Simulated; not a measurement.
**GeOF (quartet): trial inputs and their diagnosis**

2 inputs are run for GeOF (quartet) as typed; the log has to tell whether the result can be used and what must change.

Method: the settings change from run to run; program: unnamed code, Gaussian basis.

25 further runs of the same task are left out: 2 for a known fault of the program, 12 that didn't finish, 11 set aside as unsound or not needed.

### 1 The system

The geometry is a PBE0/def2-TZVP stationary point (not a proven minimum) of the parent state, kept for this charge and spin. No spin-orbit coupling is included. 

3 atoms, charge 0, spin multiplicity 4.

Atoms are counted from 1 here; the program's logs count them from 0.

Bond lengths: F1–Ge3 1.740 Å, O2–Ge3 1.672 Å. Angles: F1–Ge3–O2 117.1°.

Geometry (Å):

```xyz
3
charge 0, multiplicity 4
F     0.00000    0.53489    1.46766
O     0.00000    0.66704   -1.44026
Ge    0.00000   -0.28682   -0.06663
```

### 2 Attempt 1

File in.yaml:

```yaml
crystal:
  periodic: [false, false, false]
  atoms:
    - {symbol: F, position_ang: [0.000000, 0.534894, 1.467658]}
    - {symbol: O, position_ang: [0.000000, 0.667041, -1.440265]}
    - {symbol: Ge, position_ang: [0.000000, -0.286817, -0.066627]}
basis:
  gaussian: {orbitals: 6-31G}
magnetization: {spin_polarized: true, initial_magnetization: 4}
correlation: {method: mp2, electrons: outside_noble_gas}
```

The run is started by

```console
> dft run in.yaml --threads 1 --pin off --events-out ev --progress --plain --max-ram 2393MiB
```

The program printed:

```text
Error: a molecule whose nuclei and cores have a total charge of 49 cannot have a net charge of 0 together with 4 unpaired electrons
```

Run time: 0.03 s. Hardware: 1 thread of Arm Neoverse N1, shared host.

What is wrong: The run was refused. The number of unpaired electrons doesn't fit the electron count. Fix: make charge and initial_magnetization agree.

### 3 Attempt 2

File in.yaml:

```yaml
crystal:
  periodic: [false, false, false]
  atoms:
    - {symbol: F, position_ang: [0.000000, 0.534894, 1.467658]}
    - {symbol: O, position_ang: [0.000000, 0.667041, -1.440265]}
    - {symbol: Ge, position_ang: [0.000000, -0.286817, -0.066627]}
basis:
  gaussian: {orbitals: cc-pVDZ}
magnetization: {spin_polarized: false, initial_magnetization: 3}
correlation: {active_space: {ras: {orbitals: [12, 3, 29], electrons: 27, max_holes: 2, max_particles: 2}, fixed_orbitals: true}}
scf: {max_iter: 3}
output: {forces: true}
```

The command is unchanged.

The program printed:

```text
Error: invalid value for `basis.gaussian`: such a run doesn't read scf.max_iter; remove what it names
```

Wall time 0.03 s (1 thread of Arm Neoverse N1, shared host).

**Diagnosis.** The run was refused. The input holds a key that the program doesn't read here. Cure: remove it or spell it as the reference does.

### 4 Summary

```
attempt             level    ended                                                            cause    time
      1  MP2 on UHF/6-31G  refused  the number of unpaired electrons doesn't fit the electron count  0.03 s
      2      CISD/cc-pVDZ  refused         the input holds a key that the program doesn't read here  0.03 s
```

2 refused.
